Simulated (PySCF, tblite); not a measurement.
# C₂H₃IO: NMR shieldings, spin-spin couplings, relativistic core levels, part 2 of 3

tblite 0.8.0 and PySCF 2.14.0. Atoms count from 0. The steps go on from the part before.

## Step 7: Relativistic core levels: PBE/pcJ-1 I:dyall-v2z, spin–orbit

The job: settings as JSON, then the geometry in Å.

```
{"job": {"kind": "hxps", "xc": "PBE", "basis": {"default": "pcJ-1", "I": "dyall-v2z"}, "rel": "so", "holes": [[3, "3d"], [3, "4d"]]}, "charge": 0, "multiplicity": 1}
C     -0.635125    -0.223125     0.044261
C      0.740886     0.323890    -0.154207
O      1.054011     1.428226    -0.413049
I      2.294241    -1.241788     0.091109
H     -1.364187     0.591456    -0.066315
H     -0.708366    -0.681369     1.040513
H     -0.821038    -1.014258    -0.696266
```

With the program's defaults for keys left out, this is: PBE/pcJ-1 I:dyall-v2z core ionisation, delta-SCF with one localised hole, X2C with spin-orbit coupling, screened-nuclear two-electron part, Gaussian nuclei, gas phase.

The log of the run:

```text
spin-free SCF
coarse grid: 30984 points
cycle   1  E = -7268.2848585773  dE =  1.053e-01  |g| = 8.670e-01  |ddm| = 2.362e+00
cycle   2  E = -7266.6787272639  dE =  1.606e+00  |g| = 2.759e+00  |ddm| = 2.765e+00
cycle   3  E = -7268.3615658007  dE = -1.683e+00  |g| = 4.468e-01  |ddm| = 2.700e+00
cycle   4  E = -7268.4009801586  dE = -3.941e-02  |g| = 2.564e-01  |ddm| = 8.665e-01
cycle   5  E = -7268.4150107945  dE = -1.403e-02  |g| = 1.033e-01  |ddm| = 3.802e-01
cycle   6  E = -7268.4176340433  dE = -2.623e-03  |g| = 3.036e-02  |ddm| = 1.465e-01
cycle   7  E = -7268.4179709814  dE = -3.369e-04  |g| = 7.590e-03  |ddm| = 5.723e-02
cycle   8  E = -7268.4179813088  dE = -1.033e-05  |g| = 2.021e-03  |ddm| = 8.807e-03
cycle   9  E = -7268.4179822594  dE = -9.505e-07  |g| = 1.622e-04  |ddm| = 2.344e-03
final grid: 63784 points
cycle  10  E = -7268.4189685218  dE = -6.768e-06  |g| = 6.120e-03  |ddm| = 6.394e-04
cycle  11  E = -7268.4189684985  dE =  2.335e-08  |g| = 3.606e-04  |ddm| = 5.273e-04
cycle  12  E = -7268.4189682285  dE =  2.700e-07  |g| = 1.200e-03  |ddm| = 1.412e-03
cycle  13  E = -7268.4189685263  dE = -2.979e-07  |g| = 5.664e-05  |ddm| = 1.031e-03
cycle  14  E = -7268.4189685270  dE = -6.112e-10  |g| = 1.474e-05  |ddm| = 7.969e-05
converged SCF energy = -7268.4189685270
two-component SCF
cycle   1  E = -7267.4852729919  dE = -7.267e+03  |FDS-SDF| = 1.220e+02
cycle   2  E = -7269.6564503933  dE = -2.171e+00  |FDS-SDF| = 8.170e-02
cycle   3  E = -7269.6564302153  dE =  2.018e-05  |FDS-SDF| = 1.934e-02
cycle   4  E = -7269.6563161992  dE =  1.140e-04  |FDS-SDF| = 2.212e-02
cycle   5  E = -7269.6564456191  dE = -1.294e-04  |FDS-SDF| = 1.053e-02
cycle   6  E = -7269.6564663785  dE = -2.076e-05  |FDS-SDF| = 3.625e-03
cycle   7  E = -7269.6564689447  dE = -2.566e-06  |FDS-SDF| = 5.563e-04
cycle   8  E = -7269.6564689814  dE = -3.676e-08  |FDS-SDF| = 6.923e-05
cycle   9  E = -7269.6564689826  dE = -1.226e-09  |FDS-SDF| = 2.125e-05
converged, E = -7269.6564689826

Field gradients (au) and densities at the nuclei (bohr^-3)
atom        Vxx        Vyy        Vzz        centre      nuclear mean
  0 C     -0.0486    -0.0946     0.1432        126.069        126.066
  1 C      0.0030     0.3684    -0.3714        126.434        126.432
  2 O      0.2832     1.0153    -1.2985        312.006        311.996
  3 I     -3.5263    -5.6915     9.2178     246308.391     238488.326
  4 H     -0.1345    -0.1460     0.2805          0.474          0.474
  5 H     -0.1333    -0.1479     0.2813          0.470          0.470
  6 H     -0.1332    -0.1477     0.2809          0.470          0.470
without picture change
  3 I                            9.9999                    538530.543

Core orbital energies (eV)
atom   shell        mean    spread
  3 I  1s       -32914.820   0.000
  3 I  2s        -5084.905   0.000
  3 I  3s        -1025.756   0.000
  3 I  4s         -179.358   0.000
  3 I  5s          -17.326   0.000
  3 I  2p1/2     -4769.904   0.000
  3 I  2p3/2     -4472.946   0.034
  3 I  3p1/2      -895.833   0.000
  3 I  3p3/2      -839.761   0.091
  3 I  4p1/2      -134.042   0.000
  3 I  4p3/2      -123.105   0.229
  3 I  3d3/2      -611.113   0.083
  3 I  3d5/2      -599.478   0.109
  3 I  4d3/2       -50.355   0.261
  3 I  4d5/2       -48.640   0.350

hole in 3d5/2 of atom 3
cycle   1  E = -7246.0853932852  dE = -7.246e+03  |FDS-SDF| = 4.828e+00
cycle   2  E = -7245.7633158944  dE =  3.221e-01  |FDS-SDF| = 4.348e+00
cycle   3  E = -7246.3476378900  dE = -5.843e-01  |FDS-SDF| = 1.483e+00
cycle   4  E = -7246.7501786275  dE = -4.025e-01  |FDS-SDF| = 4.859e-01
cycle   5  E = -7246.7872488175  dE = -3.707e-02  |FDS-SDF| = 1.588e-01
cycle   6  E = -7246.7913187396  dE = -4.070e-03  |FDS-SDF| = 7.338e-02
cycle   7  E = -7246.7928820149  dE = -1.563e-03  |FDS-SDF| = 1.660e-02
cycle   8  E = -7246.7929478328  dE = -6.582e-05  |FDS-SDF| = 6.012e-03
cycle   9  E = -7246.7929547329  dE = -6.900e-06  |FDS-SDF| = 7.340e-04
cycle  10  E = -7246.7929548748  dE = -1.419e-07  |FDS-SDF| = 1.807e-04
cycle  11  E = -7246.7929548831  dE = -8.249e-09  |FDS-SDF| = 2.770e-05
converged, E = -7246.7929548831
hole in 4d5/2 of atom 3
cycle   1  E = -7267.3876153019  dE = -7.267e+03  |FDS-SDF| = 1.277e+00
cycle   2  E = -7267.1168066702  dE =  2.708e-01  |FDS-SDF| = 1.905e+00
cycle   3  E = -7267.4340306255  dE = -3.172e-01  |FDS-SDF| = 9.600e-01
cycle   4  E = -7267.5987323147  dE = -1.647e-01  |FDS-SDF| = 1.422e-01
cycle   5  E = -7267.6012919314  dE = -2.560e-03  |FDS-SDF| = 6.388e-02
cycle   6  E = -7267.6023079710  dE = -1.016e-03  |FDS-SDF| = 1.873e-02
cycle   7  E = -7267.6024085935  dE = -1.006e-04  |FDS-SDF| = 6.074e-03
cycle   8  E = -7267.6024180889  dE = -9.495e-06  |FDS-SDF| = 1.547e-03
cycle   9  E = -7267.6024186173  dE = -5.283e-07  |FDS-SDF| = 1.814e-04
cycle  10  E = -7267.6024186225  dE = -5.231e-09  |FDS-SDF| = 4.366e-05
converged, E = -7267.6024186225

Core binding energies (eV)
atom   line    delta-SCF   -orbital   splitting
  3 I  3d5/2     622.125     599.48    11.635
  3 I  4d5/2       55.83      48.64     1.715
```

Wall time 75 s (1 thread of Arm Neoverse N1, shared host); peak memory 0.82 GiB.

In short:

| quantity | value |
| --- | --- |
| energy from spin-orbit coupling | -1.2375 Eh |

## Step 8: NMR shieldings: PBE/pcJ-1 I:dyall-v2z, non-relativistic

The job: settings as JSON, then the geometry in Å.

```
{"job": {"kind": "hnmr", "xc": "PBE", "basis": {"default": "pcJ-1", "I": "dyall-v2z"}, "rel": "nr"}, "charge": 0, "multiplicity": 1}
C     -0.635125    -0.223125     0.044261
C      0.740886     0.323890    -0.154207
O      1.054011     1.428226    -0.413049
I      2.294241    -1.241788     0.091109
H     -1.364187     0.591456    -0.066315
H     -0.708366    -0.681369     1.040513
H     -0.821038    -1.014258    -0.696266
```

Level: PBE/pcJ-1 I:dyall-v2z GIAO NMR shielding, non-relativistic, Gaussian nuclei, gas phase.

The log of the run:

```text
non-relativistic SCF
coarse grid: 30984 points
cycle   1  E = -7072.6347437701  dE = -2.445e+02  |g| = 9.763e+00  |ddm| = 3.357e+00
cycle   2  E = -7070.7107366030  dE =  1.924e+00  |g| = 4.076e+00  |ddm| = 3.439e+00
cycle   3  E = -7068.9107679521  dE =  1.800e+00  |g| = 4.588e+00  |ddm| = 5.778e+00
cycle   4  E = -7072.5796885092  dE = -3.669e+00  |g| = 1.310e+00  |ddm| = 4.698e+00
cycle   5  E = -7071.5660061659  dE =  1.014e+00  |g| = 2.182e+00  |ddm| = 3.069e+00
cycle   6  E = -7073.0146399596  dE = -1.449e+00  |g| = 3.421e-01  |ddm| = 2.367e+00
cycle   7  E = -7073.0257225163  dE = -1.108e-02  |g| = 2.012e-01  |ddm| = 3.952e-01
cycle   8  E = -7073.0354443725  dE = -9.722e-03  |g| = 3.647e-02  |ddm| = 1.829e-01
cycle   9  E = -7073.0358435102  dE = -3.991e-04  |g| = 1.699e-02  |ddm| = 5.844e-02
cycle  10  E = -7073.0359126457  dE = -6.914e-05  |g| = 4.356e-03  |ddm| = 1.974e-02
cycle  11  E = -7073.0359167343  dE = -4.089e-06  |g| = 1.480e-03  |ddm| = 4.757e-03
final grid: 63784 points
cycle  12  E = -7073.0361720064  dE =  2.963e-06  |g| = 4.026e-03  |ddm| = 5.412e-03
cycle  13  E = -7073.0361397693  dE =  3.224e-05  |g| = 1.287e-02  |ddm| = 1.600e-02
cycle  14  E = -7073.0361753281  dE = -3.556e-05  |g| = 9.954e-04  |ddm| = 1.211e-02
cycle  15  E = -7073.0361754873  dE = -1.592e-07  |g| = 3.176e-04  |ddm| = 1.030e-03
cycle  16  E = -7073.0361755088  dE = -2.144e-08  |g| = 1.772e-04  |ddm| = 5.788e-04
cycle  17  E = -7073.0361755161  dE = -7.262e-09  |g| = 3.262e-05  |ddm| = 2.210e-04
converged SCF energy = -7073.0361755161
check of the scalar solution
cycle   1  E = -7073.0361755161  dE = -7.073e+03  |FDS-SDF| = 3.262e-05
cycle   2  E = -7073.0361755154  dE =  6.175e-10  |FDS-SDF| = 5.695e-05
converged, E = -7073.0361755154

Field gradients (au) and densities at the nuclei (bohr^-3)
atom        Vxx        Vyy        Vzz        centre      nuclear mean
  0 C     -0.0484    -0.0953     0.1437        125.489        125.487
  1 C      0.0112     0.3639    -0.3750        125.847        125.845
  2 O      0.2852     1.0312    -1.3165        309.399        309.386
  3 I     -3.0106    -4.9022     7.9128     104154.678     103778.316
  4 H     -0.1345    -0.1461     0.2806          0.474          0.474
  5 H     -0.1332    -0.1481     0.2813          0.470          0.470
  6 H     -0.1331    -0.1478     0.2809          0.469          0.469

Core orbital energies (eV)
atom   shell        mean    spread
  3 I  1s       -31645.259   0.000
  3 I  2s        -4766.863   0.000
  3 I  3s         -959.197   0.000
  3 I  4s         -166.007   0.000
  3 I  5s          -16.294   0.000
  3 I  2p        -4479.569   0.054
  3 I  3p         -838.385   0.142
  3 I  4p         -123.759   0.359
  3 I  3d         -613.851   0.117
  3 I  4d          -51.798   0.378

Shielding tensors (ppm)
atom      isotropic    diamagn.    paramagn.     s11        s22        s33       span
  0 C       133.79      252.03     -118.24      99.15     109.40     192.82      93.68
  1 C       -20.57      249.23     -269.80     -98.83       5.39      31.74     130.58
  2 O      -337.91      399.78     -737.68    -750.72    -376.78     113.78     864.51
  3 I      2829.17     5503.95    -2674.78    1474.63    1939.89    5072.99    3598.36
  4 H        29.14       29.30       -0.16      25.51      26.05      35.88      10.37
  5 H        28.33       28.76       -0.43      24.98      28.21      31.80       6.82
  6 H        28.31       28.70       -0.39      25.08      28.08      31.77       6.69
```

Wall time 21 s (1 thread of Arm Neoverse N1, shared host); peak memory 0.85 GiB.

## Step 9: Spin-spin couplings: PBE/pcJ-1 I:dyall-v2z, non-relativistic

Settings changed since step 8:

```diff
@@ -1,2 +1,2 @@
-{"job": {"kind": "hnmr", "xc": "PBE", "basis": {"default": "pcJ-1", "I": "dyall-v2z"}, "rel": "nr"}, "charge": 0, "multiplicity": 1}
+{"job": {"kind": "hj", "xc": "PBE", "basis": {"default": "pcJ-1", "I": "dyall-v2z"}, "rel": "nr", "atoms": [3]}, "charge": 0, "multiplicity": 1}
 C     -0.635125    -0.223125     0.044261
```

With the program's defaults for keys left out, this is: PBE/pcJ-1 I:dyall-v2z indirect spin-spin coupling, non-relativistic, Gaussian nuclei, gas phase.

The log of the run:

```text
non-relativistic SCF
coarse grid: 30984 points
cycle   1  E = -7072.6347437701  dE = -2.445e+02  |g| = 9.763e+00  |ddm| = 3.357e+00
cycle   2  E = -7070.7107366030  dE =  1.924e+00  |g| = 4.076e+00  |ddm| = 3.439e+00
cycle   3  E = -7068.9107679521  dE =  1.800e+00  |g| = 4.588e+00  |ddm| = 5.778e+00
cycle   4  E = -7072.5796885092  dE = -3.669e+00  |g| = 1.310e+00  |ddm| = 4.698e+00
cycle   5  E = -7071.5660061659  dE =  1.014e+00  |g| = 2.182e+00  |ddm| = 3.069e+00
cycle   6  E = -7073.0146399596  dE = -1.449e+00  |g| = 3.421e-01  |ddm| = 2.367e+00
cycle   7  E = -7073.0257225163  dE = -1.108e-02  |g| = 2.012e-01  |ddm| = 3.952e-01
cycle   8  E = -7073.0354443725  dE = -9.722e-03  |g| = 3.647e-02  |ddm| = 1.829e-01
cycle   9  E = -7073.0358435102  dE = -3.991e-04  |g| = 1.699e-02  |ddm| = 5.844e-02
cycle  10  E = -7073.0359126457  dE = -6.914e-05  |g| = 4.356e-03  |ddm| = 1.974e-02
cycle  11  E = -7073.0359167343  dE = -4.089e-06  |g| = 1.480e-03  |ddm| = 4.757e-03
final grid: 63784 points
cycle  12  E = -7073.0361720064  dE =  2.963e-06  |g| = 4.026e-03  |ddm| = 5.412e-03
cycle  13  E = -7073.0361397693  dE =  3.224e-05  |g| = 1.287e-02  |ddm| = 1.600e-02
cycle  14  E = -7073.0361753281  dE = -3.556e-05  |g| = 9.954e-04  |ddm| = 1.211e-02
cycle  15  E = -7073.0361754873  dE = -1.592e-07  |g| = 3.176e-04  |ddm| = 1.030e-03
cycle  16  E = -7073.0361755088  dE = -2.144e-08  |g| = 1.772e-04  |ddm| = 5.788e-04
cycle  17  E = -7073.0361755161  dE = -7.262e-09  |g| = 3.262e-05  |ddm| = 2.210e-04
converged SCF energy = -7073.0361755161
two-component SCF
cycle   1  E = -7073.0361755160  dE = -7.073e+03  |FDS-SDF| = 3.262e-05
cycle   2  E = -7073.0361755155  dE =  5.593e-10  |FDS-SDF| = 5.695e-05
converged, E = -7073.0361755155

Indirect spin-spin couplings
  i        j     bonds      J/Hz   K/1e19 T2/J   anisotropy/Hz
  3 127I    0  13C    2       14.96       24.58       119.3
  3 127I    1  13C    1     -205.66     -337.91      -147.2
  3 127I    2  17O    2       55.75     -169.86       213.8
  3 127I    4   1H    3       11.53        4.76        42.6
  3 127I    5   1H    3       -4.22       -1.75        12.8
  3 127I    6   1H    3       -4.38       -1.81        12.8
```

Wall time 20 s (1 thread of Arm Neoverse N1, shared host); peak memory 0.72 GiB.

## Step 10: NMR shieldings: PBE/pcJ-1 I:dyall-v2z, spin-free

Settings changed since step 9:

```diff
@@ -1,2 +1,2 @@
-{"job": {"kind": "hj", "xc": "PBE", "basis": {"default": "pcJ-1", "I": "dyall-v2z"}, "rel": "nr", "atoms": [3]}, "charge": 0, "multiplicity": 1}
+{"job": {"kind": "hnmr", "xc": "PBE", "basis": {"default": "pcJ-1", "I": "dyall-v2z"}, "rel": "sf"}, "charge": 0, "multiplicity": 1}
 C     -0.635125    -0.223125     0.044261
```

Level: PBE/pcJ-1 I:dyall-v2z GIAO NMR shielding, spin-free X2C, Gaussian nuclei, gas phase.

The log of the run:

```text
spin-free SCF
coarse grid: 30984 points
cycle   1  E = -7268.2848585773  dE =  1.053e-01  |g| = 8.670e-01  |ddm| = 2.362e+00
cycle   2  E = -7266.6787272639  dE =  1.606e+00  |g| = 2.759e+00  |ddm| = 2.765e+00
cycle   3  E = -7268.3615658007  dE = -1.683e+00  |g| = 4.468e-01  |ddm| = 2.700e+00
cycle   4  E = -7268.4009801586  dE = -3.941e-02  |g| = 2.564e-01  |ddm| = 8.665e-01
cycle   5  E = -7268.4150107945  dE = -1.403e-02  |g| = 1.033e-01  |ddm| = 3.802e-01
cycle   6  E = -7268.4176340433  dE = -2.623e-03  |g| = 3.036e-02  |ddm| = 1.465e-01
cycle   7  E = -7268.4179709814  dE = -3.369e-04  |g| = 7.590e-03  |ddm| = 5.723e-02
cycle   8  E = -7268.4179813088  dE = -1.033e-05  |g| = 2.021e-03  |ddm| = 8.807e-03
cycle   9  E = -7268.4179822594  dE = -9.505e-07  |g| = 1.622e-04  |ddm| = 2.344e-03
final grid: 63784 points
cycle  10  E = -7268.4189685218  dE = -6.768e-06  |g| = 6.120e-03  |ddm| = 6.394e-04
cycle  11  E = -7268.4189684985  dE =  2.335e-08  |g| = 3.606e-04  |ddm| = 5.273e-04
cycle  12  E = -7268.4189682285  dE =  2.700e-07  |g| = 1.200e-03  |ddm| = 1.412e-03
cycle  13  E = -7268.4189685263  dE = -2.979e-07  |g| = 5.664e-05  |ddm| = 1.031e-03
cycle  14  E = -7268.4189685270  dE = -6.112e-10  |g| = 1.474e-05  |ddm| = 7.969e-05
converged SCF energy = -7268.4189685270
check of the scalar solution
cycle   1  E = -7268.4189685270  dE = -7.268e+03  |FDS-SDF| = 1.474e-05
cycle   2  E = -7268.4189685268  dE =  1.937e-10  |FDS-SDF| = 3.071e-05
converged, E = -7268.4189685268

Field gradients (au) and densities at the nuclei (bohr^-3)
atom        Vxx        Vyy        Vzz        centre      nuclear mean
  0 C     -0.0495    -0.0953     0.1449        126.068        126.066
  1 C      0.0075     0.3666    -0.3741        126.434        126.431
  2 O      0.2833     1.0142    -1.2975        312.008        311.998
  3 I     -3.5562    -5.7438     9.3000     246113.083     238292.885
  4 H     -0.1344    -0.1461     0.2805          0.474          0.474
  5 H     -0.1333    -0.1479     0.2812          0.470          0.470
  6 H     -0.1331    -0.1477     0.2808          0.469          0.469
without picture change
  3 I                           10.1310                    538551.274

Core orbital energies (eV)
atom   shell        mean    spread
  3 I  1s       -32916.691   0.000
  3 I  2s        -5085.313   0.000
  3 I  3s        -1025.871   0.000
  3 I  4s         -179.392   0.000
  3 I  5s          -17.334   0.000
  3 I  2p        -4567.881   0.054
  3 I  3p         -857.750   0.145
  3 I  4p         -126.615   0.365
  3 I  3d         -604.187   0.122
  3 I  4d          -49.340   0.395

Shielding tensors (ppm)
atom      isotropic    diamagn.    paramagn.     s11        s22        s33       span
  0 C       134.68      252.07     -117.39     100.47     110.88     192.69      92.22
  1 C       -22.25      249.52     -271.76     -99.59       2.65      30.19     129.78
  2 O      -333.46      399.99     -733.45    -733.29    -374.92     107.83     841.12
  3 I      2637.95     5559.23    -2921.28    1071.65    1616.57    5225.64    4154.00
  4 H        29.13       29.31       -0.18      25.49      26.08      35.83      10.35
  5 H        28.33       28.77       -0.44      24.99      28.29      31.72       6.73
  6 H        28.31       28.71       -0.40      25.09      28.16      31.70       6.61
```

Run time: 26 s. Hardware: 1 thread of Arm Neoverse N1, shared host; peak memory 0.87 GiB.

(Part 2 of 3 ends here.)
